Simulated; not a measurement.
**AsH3O2: rigid torsion scan in Python**

The task is a rigid torsion scan, for AsH3O2. SMILES: O[AsH]O.

Program: an electronic-structure code through its Python package. The levels of theory stand in the script. These are calculated values, not measurements.

**1. The structure**

Bond lengths: O1–As2 1.809 Å, As2–O3 1.817 Å, O1–H4 1.001 Å, As2–H5 1.556 Å, O3–H6 0.988 Å. Angles: O1–As2–O3 90.5°, O1–As2–H5 94.1°, O3–As2–H5 92.3°, As2–O1–H4 100.4°, As2–O3–H6 105.5°.

The script holds or builds the structure itself.

**2. The script**

Contents of run_torsion.py:

```python
# -*- coding: utf-8 -*-
"""Rigid torsion scan of AsH3O2."""

import logging
import sys

import dft as az
from ase import Atoms

logging.basicConfig(stream=sys.stdout, format="[%(levelname)s] %(message)s")
logger = logging.getLogger("calc")
logger.setLevel(logging.INFO)


def main():
    atoms = Atoms(["O", "As", "O", "H", "H", "H"], positions=[
        (-1.1536, -0.5189, -0.2368),
        (0.4797, 0.1557, -0.6236),
        (0.9905, -0.0472, 1.1087),
        (-1.6416, -0.3093, -1.0847),
        (0.0496, 1.6323, -0.3899),
        (1.3175, -0.9766, 1.1801),
    ])

    # relax first, so that the scan starts from a minimum
    first = (
        az.Crystal.molecule_from_ase(atoms).calculation()
        .basis(gaussian="def2-SVP")
        .functional("pbe0")
        .relax(force_tolerance=0.02, max_steps=80)
    )
    atoms.positions = first.run(threads=1).report["positions_ang"]

    start = atoms.get_dihedral(0, 1, 2, 5)
    energies = {}
    for turn in range(0, 360, 30):
        turned = atoms.copy()
        turned.set_dihedral(0, 1, 2, 5, start + turn, indices=[2, 5])
        base = (
            az.Crystal.molecule_from_ase(turned).calculation()
            .basis(gaussian="def2-SVP")
            .correlation("mp2")
        )
        energies[round((start + turn) % 360)] = base.run(threads=1).report["free_energy_ev"]
    floor = min(energies.values())
    logger.info("dihedral O0-As1-O2-H5 (deg)   E - E(min) (eV)")
    for angle, e in sorted(energies.items()):
        logger.info(f"{angle:8d} {(e - floor):14.3f}  " + "#" * int(30 * (e - floor) / max(max(energies.values()) - floor, 1e-9)))


if __name__ == "__main__":
    main()
```

**3. Running it**

On the command line:

```
$ python run_torsion.py
```

The program printed:

```text
[INFO] dihedral O0-As1-O2-H5 (deg)   E - E(min) (eV)
[INFO]       12          0.145  ##################
[INFO]       42          0.144  #################
[INFO]       72          0.065  ########
[INFO]      102          0.015  #
[INFO]      132          0.060  #######
[INFO]      162          0.167  ####################
[INFO]      192          0.241  ##############################
[INFO]      222          0.224  ###########################
[INFO]      252          0.133  ################
[INFO]      282          0.033  ####
[INFO]      312          0.000
[INFO]      342          0.061  #######
```

It took 30 s on 1 thread of Arm Neoverse V1, shared host; peak memory 0.22 GiB.

**4. The relaxation of run 0, step by step**

Step by step:

```
step  E - E(step 1) (eV)  largest force component (eV/Å)
   1              0.0000                          2.1331
   2             -0.1272                          0.7340
   3             -0.1828                          0.8312
   4             -0.2523                          0.5795
   5             -0.3020                          0.4540
   6             -0.3295                          0.0720
   7             -0.3305                          0.0151
```

Step 1 is the start.

Before: Bond lengths: O1–As2 1.809 Å, As2–O3 1.817 Å, O1–H4 1.001 Å, As2–H5 1.556 Å, O3–H6 0.988 Å. Angles: O1–As2–O3 90.5°, O1–As2–H5 94.1°, O3–As2–H5 92.3°, As2–O1–H4 100.4°, As2–O3–H6 105.5°.

After: Bond lengths: O1–As2 1.793 Å, As2–O3 1.793 Å, O1–H4 0.965 Å, As2–H5 1.522 Å, O3–H6 0.965 Å. Angles: O1–As2–O3 101.8°, O1–As2–H5 92.4°, O3–As2–H5 92.3°, As2–O1–H4 108.6°, As2–O3–H6 108.7°.

Run 0 is this relaxation; the runs after it count from 1.

**5. The engine's runs**

One row for each of the 12 runs:

```
run  turn (°)  energy from run 8 (eV)  iterations in all  CPU time (s)
  1         0                  0.0153                 13          0.91
  2        30                  0.0603                 13           0.9
  3        60                  0.1666                 13          0.89
  4        90                  0.2414                 13          0.91
  5       120                  0.2242                 13          0.91
  6       150                  0.1333                 13           0.9
  7       180                  0.0333                 13           0.9
  8       210                  0.0000                 13          0.91
  9       240                  0.0611                 13          0.92
 10       270                  0.1451                 13          0.94
 11       300                  0.1437                 13          0.92
 12       330                  0.0649                 13          0.88
```

**6. Outcome**

| quantity | value |
| --- | --- |
| runs compared | 12 |
| range of energy | 0.241 eV |
| lowest point, turn (°) | 210 |

In words: The lowest point lies at a turn of 210°, the highest 0.241 eV (23.3 kJ/mol) above it at 90°. The grid can miss the true lowest and highest points, and the rest of the molecule is held rigid. Run 0: The relaxation took 6 moves; the largest shift is 0.611 Å, of atom 4 (H). Notes:
- The scan is rigid and the energies are electronic, in a modest basis. With rigid groups the curve can differ much from the relaxed path, the start wasn't checked as a minimum of this torsion, and equivalent turns needn't return to the same energy.
- The start is relaxed with a density functional and scanned with the wavefunction method, so it isn't exactly that method's minimum.
